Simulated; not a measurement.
# VBiS3: one candidate structure, part 2 of 4

Aim: relax VBiS3 from this start, tetragonal perovskite type (P4mm, No. 99), and see where it ends.

DFT PBE, scalar-relativistic, plane waves, PAW. Earlier steps stand in the parts before.

### 3 Coarse relaxation

Contents of input.yaml:

```yaml
crystal:
  lattice:
    - [4.4922593748, 0.0, 0.0]
    - [0.0, 4.4922593748, 0.0]
    - [0.0, 0.0, 4.5485533519]
  atoms:
    - { symbol: V, position: [0.0, 0.0, 0.0], spin: 3.33 }
    - { symbol: Bi, position: [0.5, 0.5, 0.515] }
    - { symbol: S, position: [0.5, 0.5, 0.975] }
    - { symbol: S, position: [0.0, 0.5, 0.485] }
    - { symbol: S, position: [0.5, 0.0, 0.485] }
basis:
  ecutwfc: 420
kpoints:
  mp_grid: { grid: [4, 4, 4] }
hamiltonian:
  xc: pbe
scf:
  occupations: { method: gaussian, width: 0.1 }
  lower_state_search: "off"
output:
  forces: true
  stress: true
  eigenvalues: true
  populations: true
magnetization:
  spin_polarized: true
relax:
  adjacent_minimum: "off"
  f_tol: 0.04
  max_steps: 70
  cell: { stress_tol: 0.4 }
```

Started as:

```bash
$ dft run input.yaml --threads 1 --pin off --max-ram 2560MiB --backend cpu --events-out ev --progress --plain --runs-dir out
```

Standard output:

```text
Warning: RAYON_NUM_THREADS=1 ignored (pool sized by the plan → 1); use --threads N
Engine: dft, aarch64-unknown-linux-gnu
Pseudopotentials: kind: paw
Pseudopotential: V, paw, valence charge 13, recommended cutoff 420 eV (normal), V.paw
Pseudopotential: Bi, paw, valence charge 15, recommended cutoff 420 eV (normal), Bi.paw
Pseudopotential: S, paw, valence charge 6, recommended cutoff 420 eV (normal), S.paw
Functional definition: PBE
  parameter kappa = 0.804
  parameter beta = 0.06672455060314922
  exchange = pbe_x(kappa = kappa, mu = beta*pi^2/3)
  correlation = pbe_c(beta = beta)
Crystal: 5 atoms, lattice volume = 91.792 Å³
Basis set: ecut = 420 eV, 1799 PW (Γ), exchange–correlation on 64×64×64 points (8 copies of the dense FFT grid, shifted against one another)
Bands: 30, of which v1, the nominal top of the filled ones, is band 23 counted from 1 (22 counted from 0)
Symmetry: 8 space group operations
Space group: P4mm (ITA 99), of the structure as read, at distance tolerance 4.5e-5 Å
Magnetic group: BNS 99.163 (UNI 823), of the structure as read, at distance tolerance 4.5e-5 Å
k-points: 18 of 64 (time reversal used)
Non-local potential: V, projectors of the file, l = 0: 3, l = 1: 2, l = 2: 3, l = 3: 1
Non-local potential: Bi, projectors of the file, l = 0: 2, l = 1: 2, l = 2: 2, l = 3: 2
Non-local potential: S, projectors of the file, l = 0: 2, l = 1: 2, l = 2: 2
PAW form: soft (Blöchl's): semilocal exchange-correlation on the pseudo side does not see the compensation charge
PAW one-centre angular grid: V, 590 points (default); XC on 64 Gauss nodes
PAW one-centre angular grid: Bi, 590 points (default); XC on 64 Gauss nodes
PAW one-centre angular grid: S, 110 points (default); XC on 64 Gauss nodes
Initial density: superposition of atomic densities (chi_scale 0.1, normalization cell, long waves kept (reshape's long-wave potential 0.01 eV rms))
Starting moments: Σ|m| = 3.33 μB on 1 of 5 sites
Initial wavefunctions: pseudopotential atomic-orbital guess
Functional: x = pbe(κ = 0.804, μ = 0.2195149727645171), c = pbe(β = 0.06672455060314922)
SCF iter   1: F=—  HF=-18009.331100 eV  |F-HF|=—  |Δ(HF+E_count)|=         —  Δρ=1.01e-1 (↑1.01e-1 ↓4.45e-2)  dr2=3.03e1  dr2_m=8.86e-1  M=4.191 μB ∫|m|=4.683 μB  β_m=1.00  ethr=3.10e-3  ⟨swp⟩=6.7  Hψ=4875  notcnv=0
preconditioner: auto → Kerker (q_TF=auto, 2.432 Å⁻¹)  [metal: Δε(μ)=0.028 eV  Ē_g=12.149 eV  σ=0.100 eV  W_gap=0.15  n_scr=26 (ndim 8)  ℏωp=23.9 eV  f_vac=0.000  D(μ)=4.96/eV (n_scr^D=56)]
spin=Collinear: Kerker preconditioning applied to the charge; magnetization (m = ρ↑ − ρ↓) channel mixes plain (no charge-response kernel on spin).
SCF iter   2: F=—  HF=-18006.882398 eV  |F-HF|=—  |Δ(HF+E_count)|=    2.45e0  Δρ=5.05e-2 (↑5.05e-2 ↓3.09e-2)  dr2=2.38e0  dr2_m=1.03e0  M=3.156 μB ∫|m|=3.466 μB  β_m=0.30  ethr=3.10e-3  ⟨swp⟩=3.2  Hψ=2676  notcnv=0  defer=38
SCF iter   3: F=—  HF=-18006.603497 eV  |F-HF|=—  |Δ(HF+E_count)|=   2.79e-1  Δρ=2.82e-2 (↑2.82e-2 ↓2.29e-2)  dr2=1.15e0  dr2_m=3.73e-1  M=3.156 μB ∫|m|=3.600 μB  β_m=1.00  ethr=3.10e-3  ⟨swp⟩=2.2  Hψ=1421  notcnv=0  defer=31
SCF iter   4: F=—  HF=-18006.433472 eV  |F-HF|=—  |Δ(HF+E_count)|=   1.70e-1  Δρ=1.62e-2 (↑1.62e-2 ↓4.89e-3)  dr2=6.16e-1  dr2_m=3.22e-2  M=3.167 μB ∫|m|=3.900 μB  β_m=1.00  ethr=2.49e-3  ⟨swp⟩=3.2  Hψ=2233  notcnv=0  defer=31
SCF iter   5: F=—  HF=-18006.329085 eV  |F-HF|=—  |Δ(HF+E_count)|=   1.04e-1  Δρ=6.40e-3 (↑6.40e-3 ↓4.66e-3)  dr2=2.83e-2  dr2_m=2.12e-2  M=3.156 μB ∫|m|=3.679 μB  β_m=0.30  ethr=1.34e-3  ⟨swp⟩=2.2  Hψ=1650  notcnv=0  defer=36
SCF iter   6: F=—  HF=-18006.335097 eV  |F-HF|=—  |Δ(HF+E_count)|=   6.01e-3  Δρ=1.11e-2 (↑1.11e-2 ↓2.12e-3)  dr2=1.10e-1  dr2_m=3.55e-2  M=3.156 μB ∫|m|=3.573 μB  β_m=0.30  ethr=6.14e-5  ⟨swp⟩=2.5  Hψ=2074  notcnv=0  defer=36
SCF iter   7: F=—  HF=-18006.320936 eV  |F-HF|=—  |Δ(HF+E_count)|=   1.42e-2  Δρ=2.64e-3 (↑2.64e-3 ↓1.89e-3)  dr2=1.91e-3  dr2_m=4.06e-3  M=3.156 μB ∫|m|=3.640 μB  β_m=0.30  ethr=6.14e-5  ⟨swp⟩=2.1  Hψ=2207  notcnv=0  defer=34
SCF iter   8: F=—  HF=-18006.321250 eV  |F-HF|=—  |Δ(HF+E_count)|=   3.14e-4  Δρ=1.73e-3 (↑6.25e-4 ↓1.73e-3)  dr2=3.46e-3  dr2_m=6.90e-4  M=3.156 μB ∫|m|=3.660 μB  β_m=0.30  ethr=4.15e-6  ⟨swp⟩=2.0  Hψ=1905  notcnv=0  defer=34
Mixer restart at iter 8: flushing history
spin-set hold released at iteration 8 (site moments contracting): the magnetisation degrees of freedom join the quasi-Newton model from the next iteration; the mixer history was flushed
SCF iter   9: F=—  HF=-18006.321015 eV  |F-HF|=—  |Δ(HF+E_count)|=   2.35e-4  Δρ=1.21e-3 (↑1.21e-3 ↓1.21e-3)  dr2=2.46e-4  dr2_m=1.15e-3  M=3.156 μB ∫|m|=3.643 μB  β_m=0.64  ethr=4.15e-6  ⟨swp⟩=1.5  Hψ=1476  notcnv=0  defer=34
SCF iter  10: F=—  HF=-18006.321568 eV  |F-HF|=—  |Δ(HF+E_count)|=   5.54e-4  Δρ=6.00e-4 (↑6.00e-4 ↓5.06e-4)  dr2=1.52e-4  dr2_m=1.94e-4  M=3.156 μB ∫|m|=3.637 μB  β_m=0.81  ethr=5.36e-7  ⟨swp⟩=2.0  Hψ=1871  notcnv=0  defer=34
SCF iter  11: F=—  HF=-18006.321832 eV  |F-HF|=—  |Δ(HF+E_count)|=   2.64e-4  Δρ=3.16e-4 (↑3.16e-4 ↓5.91e-5)  dr2=3.88e-5  dr2_m=1.96e-5  M=3.156 μB ∫|m|=3.631 μB  β_m=0.91  ethr=3.30e-7  ⟨swp⟩=2.0  Hψ=1837  notcnv=0  defer=34
SCF iter  12: F=—  HF=-18006.321944 eV  |F-HF|=—  |Δ(HF+E_count)|=   1.12e-4  Δρ=8.13e-5 (↑8.13e-5 ↓1.71e-5)  dr2=6.95e-6  dr2_m=1.22e-6  M=3.156 μB ∫|m|=3.629 μB  β_m=0.95  ethr=8.44e-8  ⟨swp⟩=2.0  Hψ=1898  notcnv=0  defer=34
SCF iter  13: F=—  HF=-18006.321945 eV  |F-HF|=—  |Δ(HF+E_count)|=   1.23e-6  Δρ=2.14e-5 (↑2.14e-5 ↓8.28e-6)  dr2=7.59e-7  dr2_m=6.94e-8  M=3.156 μB ∫|m|=3.628 μB  β_m=0.98  ethr=1.51e-8  ⟨swp⟩=2.0  Hψ=1544  notcnv=0  defer=34
SCF iter  14: F=—  HF=-18006.321945 eV  |F-HF|=—  |Δ(HF+E_count)|=   7.38e-8  Δρ=1.22e-5 (↑1.22e-5 ↓3.32e-6)  dr2=2.54e-7  dr2_m=2.12e-8  M=3.156 μB ∫|m|=3.628 μB  β_m=0.91  ethr=1.65e-9  ⟨swp⟩=1.7  Hψ=1336  notcnv=0  defer=34
SCF iter  15: F=-18006.321945 eV  HF=-18006.321945 eV  |F-HF|=1.14e-9  |Δ(HF+E_count)|=   2.50e-8  Δρ=1.67e-6 (↑1.67e-6 ↓8.46e-7)  dr2=4.53e-9  dr2_m=4.76e-10  M=3.156 μB ∫|m|=3.628 μB  ethr=2.17e-10  ⟨swp⟩=7.8  Hψ=4224  notcnv=0
SCF 1 converged in 15 iterations: F = -18006.321945 eV  dr2 = 4.53e-9
relax step   1: F+E_penalty+E_count = -18006.32194536 eV  Δ(F+E_penalty+E_count) = +0.000e0 eV  max|allowed force component| = 8.002e0 eV/Å  Δτ_max = 0.0000 Å  P = +48.141 GPa  Ω = 91.792 Å³  (15 SCF iters, dr2 threshold 1.00e-7 eV, accepted)
[... from here on, the SCF cycles and remarks between the steps are left out ...]
relax step   2: F+E_penalty+E_count = -18009.70684746 eV  Δ(F+E_penalty+E_count) = -3.385e0 eV  max|allowed force component| = 7.581e-1 eV/Å  Δτ_max = 0.1278 Å  P = +20.663 GPa  Ω = 105.831 Å³  energy of the carried Pulay correction = -4.529e-3 eV  (10 SCF iters, dr2 threshold 5.00e-7 eV, accepted)
relax step   3: F+E_penalty+E_count = -18010.94263330 eV  Δ(F+E_penalty+E_count) = -1.236e0 eV  max|allowed force component| = 6.357e-1 eV/Å  Δτ_max = 0.1378 Å  P = +7.367 GPa  Ω = 120.211 Å³  energy of the carried Pulay correction = -8.552e-3 eV  (12 SCF iters, dr2 threshold 5.00e-7 eV, accepted)
relax step   4: F+E_penalty+E_count = -18011.53758207 eV  Δ(F+E_penalty+E_count) = -5.949e-1 eV  max|allowed force component| = 1.636e0 eV/Å  Δτ_max = 0.1957 Å  P = +3.272 GPa  Ω = 127.749 Å³  energy of the carried Pulay correction = -1.045e-2 eV  (13 SCF iters, dr2 threshold 5.00e-7 eV, accepted)
relax step   5: F+E_penalty+E_count = -18012.21086979 eV  Δ(F+E_penalty+E_count) = -6.733e-1 eV  max|allowed force component| = 2.139e0 eV/Å  Δτ_max = 0.1930 Å  P = +2.040 GPa  Ω = 130.691 Å³  energy of the carried Pulay correction = -1.116e-2 eV  (10 SCF iters, dr2 threshold 5.00e-7 eV, accepted)
relax step   6: F+E_penalty+E_count = -18013.11694041 eV  Δ(F+E_penalty+E_count) = -9.061e-1 eV  max|allowed force component| = 1.998e0 eV/Å  Δτ_max = 0.1687 Å  P = -2.823 GPa  Ω = 140.794 Å³  energy of the carried Pulay correction = -1.346e-2 eV  (13 SCF iters, dr2 threshold 5.00e-7 eV, accepted)
relax step   7: F+E_penalty+E_count = -18013.86829556 eV  Δ(F+E_penalty+E_count) = -7.514e-1 eV  max|allowed force component| = 1.363e0 eV/Å  Δτ_max = 0.1949 Å  P = -3.268 GPa  Ω = 141.716 Å³  energy of the carried Pulay correction = -1.366e-2 eV  (13 SCF iters, dr2 threshold 5.00e-7 eV, accepted)
relax step   8: F+E_penalty+E_count = -18014.39315618 eV  Δ(F+E_penalty+E_count) = -5.249e-1 eV  max|allowed force component| = 3.793e-1 eV/Å  Δτ_max = 0.1948 Å  P = -2.072 GPa  Ω = 139.030 Å³  energy of the carried Pulay correction = -1.307e-2 eV  (12 SCF iters, dr2 threshold 5.00e-7 eV, accepted)
relax step   9: F+E_penalty+E_count = -18014.56378558 eV  Δ(F+E_penalty+E_count) = -1.706e-1 eV  max|allowed force component| = 2.153e-1 eV/Å  Δτ_max = 0.0981 Å  P = -0.447 GPa  Ω = 135.918 Å³  energy of the carried Pulay correction = -1.238e-2 eV  (9 SCF iters, dr2 threshold 5.00e-7 eV, accepted)
relax step  10: F+E_penalty+E_count = -18014.59671779 eV  Δ(F+E_penalty+E_count) = -3.293e-2 eV  max|allowed force component| = 1.986e-1 eV/Å  Δτ_max = 0.0619 Å  P = -1.009 GPa  Ω = 136.126 Å³  energy of the carried Pulay correction = -1.242e-2 eV  (10 SCF iters, dr2 threshold 5.00e-7 eV, accepted)
relax step  11: F+E_penalty+E_count = -18014.59674870 eV  Δ(F+E_penalty+E_count) = -3.092e-5 eV  max|allowed force component| = 1.943e-1 eV/Å  Δτ_max = 0.0007 Å  P = -0.997 GPa  Ω = 136.106 Å³  energy of the carried Pulay correction = -1.242e-2 eV  (4 SCF iters, dr2 threshold 5.00e-7 eV, accepted)
relax step  12: F+E_penalty+E_count = -18014.59774807 eV  Δ(F+E_penalty+E_count) = -9.994e-4 eV  max|allowed force component| = 2.249e-1 eV/Å  Δτ_max = 0.0729 Å  P = +0.820 GPa  Ω = 134.471 Å³  energy of the carried Pulay correction = -1.205e-2 eV  (9 SCF iters, dr2 threshold 5.00e-7 eV, accepted)
relax step  13: F+E_penalty+E_count = -18014.61267469 eV  Δ(F+E_penalty+E_count) = -1.493e-2 eV  max|allowed force component| = 1.477e-2 eV/Å  Δτ_max = 0.0460 Å  P = +0.050 GPa  Ω = 134.937 Å³  energy of the carried Pulay correction = -1.215e-2 eV  (10 SCF iters, dr2 threshold 5.00e-7 eV, accepted)
relax step  14: F+E_penalty+E_count = -18014.82660484 eV  Δ(F+E_penalty+E_count) = -2.139e-1 eV  max|allowed force component| = 3.536e-2 eV/Å  Δτ_max = 0.0000 Å  P = +2.222 GPa  Ω = 134.937 Å³  stress off target by 4.87e0 GPa  SCF on the basis re-selected at this cell (its energy is not comparable with the rows above)  (13 SCF iters)
relax step  15: F+E_penalty+E_count = -18014.95464993 eV  Δ(F+E_penalty+E_count) = -1.280e-1 eV  max|allowed force component| = 2.191e-1 eV/Å  Δτ_max = 0.0473 Å  P = +1.190 GPa  Ω = 139.108 Å³  energy of the carried Pulay correction = -5.888e-4 eV  (14 SCF iters, dr2 threshold 5.00e-7 eV, accepted)
relax step  16: F+E_penalty+E_count = -18015.03563905 eV  Δ(F+E_penalty+E_count) = -8.099e-2 eV  max|allowed force component| = 1.930e-1 eV/Å  Δτ_max = 0.0556 Å  P = +0.578 GPa  Ω = 143.064 Å³  energy of the carried Pulay correction = -1.307e-3 eV  (11 SCF iters, dr2 threshold 5.00e-7 eV, accepted)
relax step  17: F+E_penalty+E_count = -18015.08277629 eV  Δ(F+E_penalty+E_count) = -4.714e-2 eV  max|allowed force component| = 1.889e-1 eV/Å  Δτ_max = 0.0298 Å  P = +0.209 GPa  Ω = 145.536 Å³  energy of the carried Pulay correction = -1.834e-3 eV  (14 SCF iters, dr2 threshold 5.00e-7 eV, accepted)
relax step  18: F+E_penalty+E_count = -18015.17169250 eV  Δ(F+E_penalty+E_count) = -8.892e-2 eV  max|allowed force component| = 3.809e-1 eV/Å  Δτ_max = 0.1289 Å  P = -1.023 GPa  Ω = 146.355 Å³  energy of the carried Pulay correction = -1.997e-3 eV  (10 SCF iters, dr2 threshold 5.00e-7 eV, accepted)
relax step  19: F+E_penalty+E_count = -18015.18966914 eV  Δ(F+E_penalty+E_count) = -1.798e-2 eV  max|allowed force component| = 2.648e-1 eV/Å  Δτ_max = 0.0394 Å  P = -0.488 GPa  Ω = 143.058 Å³  energy of the carried Pulay correction = -1.214e-3 eV  (9 SCF iters, dr2 threshold 5.00e-7 eV, accepted)
relax step  20: F+E_penalty+E_count = -18015.18408964 eV  Δ(F+E_penalty+E_count) = +5.579e-3 eV  max|allowed force component| = 3.215e-1 eV/Å  Δτ_max = 0.0646 Å  P = +0.757 GPa  Ω = 137.167 Å³  energy of the carried Pulay correction = -1.626e-4 eV  (11 SCF iters, dr2 threshold 5.00e-7 eV, rejected (line search))
relax step  21: F+E_penalty+E_count = -18015.19951697 eV  Δ(F+E_penalty+E_count) = -9.848e-3 eV  max|allowed force component| = 1.383e-1 eV/Å  Δτ_max = 0.0260 Å  P = -0.096 GPa  Ω = 140.761 Å³  energy of the carried Pulay correction = -7.618e-4 eV  (14 SCF iters, accepted)
relax step  22: F+E_penalty+E_count = -18015.20228233 eV  Δ(F+E_penalty+E_count) = -2.765e-3 eV  max|allowed force component| = 5.015e-2 eV/Å  Δτ_max = 0.0366 Å  P = +0.100 GPa  Ω = 138.273 Å³  energy of the carried Pulay correction = -3.407e-4 eV  (9 SCF iters, dr2 threshold 5.00e-7 eV, accepted)
relax step  23: F+E_penalty+E_count = -18015.20298304 eV  Δ(F+E_penalty+E_count) = -7.007e-4 eV  max|allowed force component| = 1.120e-2 eV/Å  Δτ_max = 0.0130 Å  P = -0.053 GPa  Ω = 139.201 Å³  energy of the carried Pulay correction = -4.897e-4 eV  (9 SCF iters, dr2 threshold 1.57e-7 eV, accepted)
relax step  24: F+E_penalty+E_count = -18015.21121487 eV  Δ(F+E_penalty+E_count) = -8.232e-3 eV  max|allowed force component| = 1.077e-2 eV/Å  Δτ_max = 0.0000 Å  P = +0.056 GPa  Ω = 139.201 Å³  stress off target by 2.46e-1 GPa  SCF on the basis re-selected at this cell (its energy is not comparable with the rows above)  (8 SCF iters)
basis re-selected at this cell: Δ(F+E_penalty+E_count) = -8.232e-3 eV, ΔP = +0.109 GPa vs the last step (what re-selecting the basis moved, of the pressure what is left beyond the Pulay correction that the steps carried, after the strain that the cell walked since its last selection, with what the two solves' SCF thresholds leave and, on support functions, any second-order correction that the steps lacked; it is no measure of the basis error at this ecutwfc). The dense FFT grid was sized anew with the basis: this SCF ran on 32×32×45 points, the steps before it on 36×36×40, so part of this shift can come from that change (see relax.cell in the input reference). This SCF's stress stands 2.46e-1 GPa from its target on what of the cell is left free (relax.cell.stress_tol is 4.00e-1 GPa) and its largest allowed force component is 1.08e-2 eV/Å (relax.f_tol is 4.00e-2 eV/Å): within both
SCF converged after 8 iterations
Magnetization: 2.0507 μB (24.0253 up, 21.9747 down)
Absolute magnetization: 3.1202 μB (∫|ρ↑−ρ↓|, with the PAW one-centre terms)
Spin contamination: 0.2877 ħ² per cell (⟨S²⟩ above its minimum at these occupations)
Per-site moments (μB) at R_I (Å): [(2.046313956011245, 1.0058444759927996), (-0.007535988966557379, 1.0277467135211167), (-0.1573491043706731, 1.0277467135211167), (-0.12295379297559739, 1.0058444759927996), (-0.12295379297559791, 1.0058444759927996)]
Free energy (F): -18015.211215 eV
Harris-Foulkes:  -18015.211215 eV  (|F-HF|=1.84e-9)
Internal energy: -18015.186695 eV  (E = F + TS)
E sigma→0 (E₀):  -18015.198955 eV
Entropy (-TS):   -0.024519 eV (-4.904 meV/atom)
Fermi energy:    5.631748 eV
--- Per-component energies (eV) ---
  E_band       = -470.638600
  E_kinetic    = 952.601549
  E_local      = -4331.825446  (includes V_loc(G=0)·N_el)
  E_nonlocal   = 607.156764
  E_hartree    = 1685.599521
  E_xc         = -569.746964
  E_vxc        = -567.153365  (∫ρ·V_xc dr)
  E_paw        = -13579.414067  (= ΣΔE_a)
  E_vpaw       = -502.617287  (= ΣTr[D̂ρ^β])
  E_aug_tail   = -0.000148  (compensation charges beyond the density's cutoff)
  E_ewald      = -2779.557905
  E_smearing   = -0.024519  (= −TS)
  E_closure    = 0.000000  (closes the sum)
  Σ components = -18015.211215   (vs F -18015.211215, Δ=0.00e0)
--- Forces (eV/Å), atoms counted from 1 ---
  atom   1  V      0.00000000     0.00000000    -0.00329285
  atom   2  Bi     0.00000000     0.00000000    -0.00164205
  atom   3  S     -0.00000000     0.00000000    -0.01078012
  atom   4  S      0.00000000     0.00000000     0.00783683
  atom   5  S     -0.00000000    -0.00000000     0.00783683
  max |Σ_I F_I| component: 4.13e-5 eV/Å
--- Stress (GPa, compression-positive) ---
       -0.038944      -0.000000       0.000000
       -0.000000      -0.038944       0.000000
        0.000000       0.000000       0.245607
  P = ⅓ Tr σ = 0.0559 GPa (0.559 kbar)
--- Band table (eV; the first three rows and the last of 36) ---
  k-point 0 ↑: bands = ["-59.5078", "-33.4053", "-33.3502", "-33.3502", "-17.4370", "-17.4155", "-17.3593", "-17.3385", "-17.3385", "-8.7279", "-6.1799", "-5.9073", "-3.7306", "0.6686", "0.6686", "2.9346", "3.1130", "3.3077", "3.5658", "3.5658", "4.7797", "4.9973", "4.9973", "5.5217", "6.4103", "6.4103", "7.1179", "7.6447", "7.6447", "7.8409"]
[... 3 lines left out ...]
--- Relaxed structure (22 steps of the walk, 21 accepted, 2 SCFs on fresh bases) ---
  F+E_penalty+E_count = -18015.21121487 eV   max|allowed force component| = 1.077e-2 eV/Å   (the final SCF, on the basis selected at the relaxed cell)
  cell:  # Å, volume = 139.2008 Å³
    - [4.611456197050378, -2.1097468525584646e-33, -2.0366249446004725e-32]
    - [-2.8769275262160885e-33, 4.611456197050378, 0.0]
    - [-2.062146560434984e-32, 0.0, 6.545843284506762]
  atoms:
    - { symbol: V, position: [-1.8863763305477246e-34, -6.588873714519077e-83, 0.2268413803891941] }
    - { symbol: Bi, position: [0.5, 0.5, 0.5782208234491215] }
    - { symbol: S, position: [0.5, 0.5, 0.9588451488421108] }
    - { symbol: S, position: [-3.3225946731238206e-35, 0.5, 0.34804632365978694] }
    - { symbol: S, position: [0.5, 4.276423536147513e-50, 0.34804632365978694] }
--- Löwdin populations: 5 sites ---
  site symbol       q [e]    m [muB]
     0      V     12.1511     2.5823
     1     Bi     14.1929     0.0456
     2      S      6.5729    -0.2336
     3      S      6.4105    -0.1905
     4      S      6.4105    -0.1905
  spilling = 0.005694 (of n_electrons = 46.000000)
```

Run time: 7.3 min. Hardware: 1 thread of Arm Neoverse V1, shared host; peak memory 0.44 GiB.

Relaxation path:

| step | E - E(step 1) (eV/cell) | largest force component (eV/Å) | pressure (GPa) | volume (Å³) |
| --- | --- | --- | --- | --- |
| 1 | 0.0000 | 8.0016 | 48.14 | 91.79 |
| 2 | -3.3849 | 0.7581 | 20.66 | 105.83 |
| 3 | -4.6207 | 0.6357 | 7.37 | 120.21 |
| 4 | -5.2156 | 1.6357 | 3.27 | 127.75 |
| 5 | -5.8889 | 2.1385 | 2.04 | 130.69 |
| 6 | -6.7950 | 1.9982 | -2.82 | 140.79 |
| 7 | -7.5464 | 1.3630 | -3.27 | 141.72 |
| 8 | -8.0712 | 0.3793 | -2.07 | 139.03 |
| 9 | -8.2418 | 0.2153 | -0.45 | 135.92 |
| 10 | -8.2748 | 0.1986 | -1.01 | 136.13 |
| 11 | -8.2748 | 0.1943 | -1.00 | 136.11 |
| 12 | -8.2758 | 0.2249 | 0.82 | 134.47 |
| 13 | -8.2907 | 0.0148 | 0.05 | 134.94 |
| 14 | -8.5047 | 0.0354 | 2.22 | 134.94 |
| 15 | -8.6327 | 0.2191 | 1.19 | 139.11 |
| 16 | -8.7137 | 0.1930 | 0.58 | 143.06 |
| 17 | -8.7608 | 0.1889 | 0.21 | 145.54 |
| 18 | -8.8497 | 0.3809 | -1.02 | 146.36 |
| 19 | -8.8677 | 0.2648 | -0.49 | 143.06 |
| 20 | -8.8621 | 0.3215 | 0.76 | 137.17 |
| 21 | -8.8776 | 0.1383 | -0.10 | 140.76 |
| 22 | -8.8803 | 0.0501 | 0.10 | 138.27 |
| 23 | -8.8810 | 0.0112 | -0.05 | 139.20 |
| 24 | -8.8893 | 0.0108 | 0.06 | 139.20 |

Step 1 is the start. Steps 14, 24 each repeat the geometry before them on a plane-wave basis chosen anew, so the energy can jump there without any move. Step 20 was tried and not accepted.

|  | before | after | change |
| --- | --- | --- | --- |
| a (Å) | 4.492 | 4.611 | +2.7 % |
| b (Å) | 4.492 | 4.611 | +2.7 % |
| c (Å) | 4.549 | 6.546 | +43.9 % |
| volume (Å³/atom) | 18.36 | 27.84 | +51.6 % |
| shortest distance (Å) | 2.092 | 2.438 | +16.5 % |
| space group (0.01 Å) | P4mm | P4mm | same |

The end holds layers, chains or molecules that no bond joins, and this functional has no dispersion term, so the space between them comes out too large.

Forces and stress were held to the start's 8 operations: a distortion of lower symmetry was not tested.

By site:

| atom | moment in the atom's sphere (μB) | Löwdin electrons |
| --- | --- | --- |
| V1 | 2.05 | 12.15 |
| Bi2 | -0.01 | 14.19 |
| S3 | -0.16 | 6.57 |
| S4 | -0.12 | 6.41 |
| S5 | -0.12 | 6.41 |

The Löwdin counts miss 0.26 of the 46 electrons, which the atomic orbitals do not span, so they are no charges.

(Continued in part 3 of 4.)
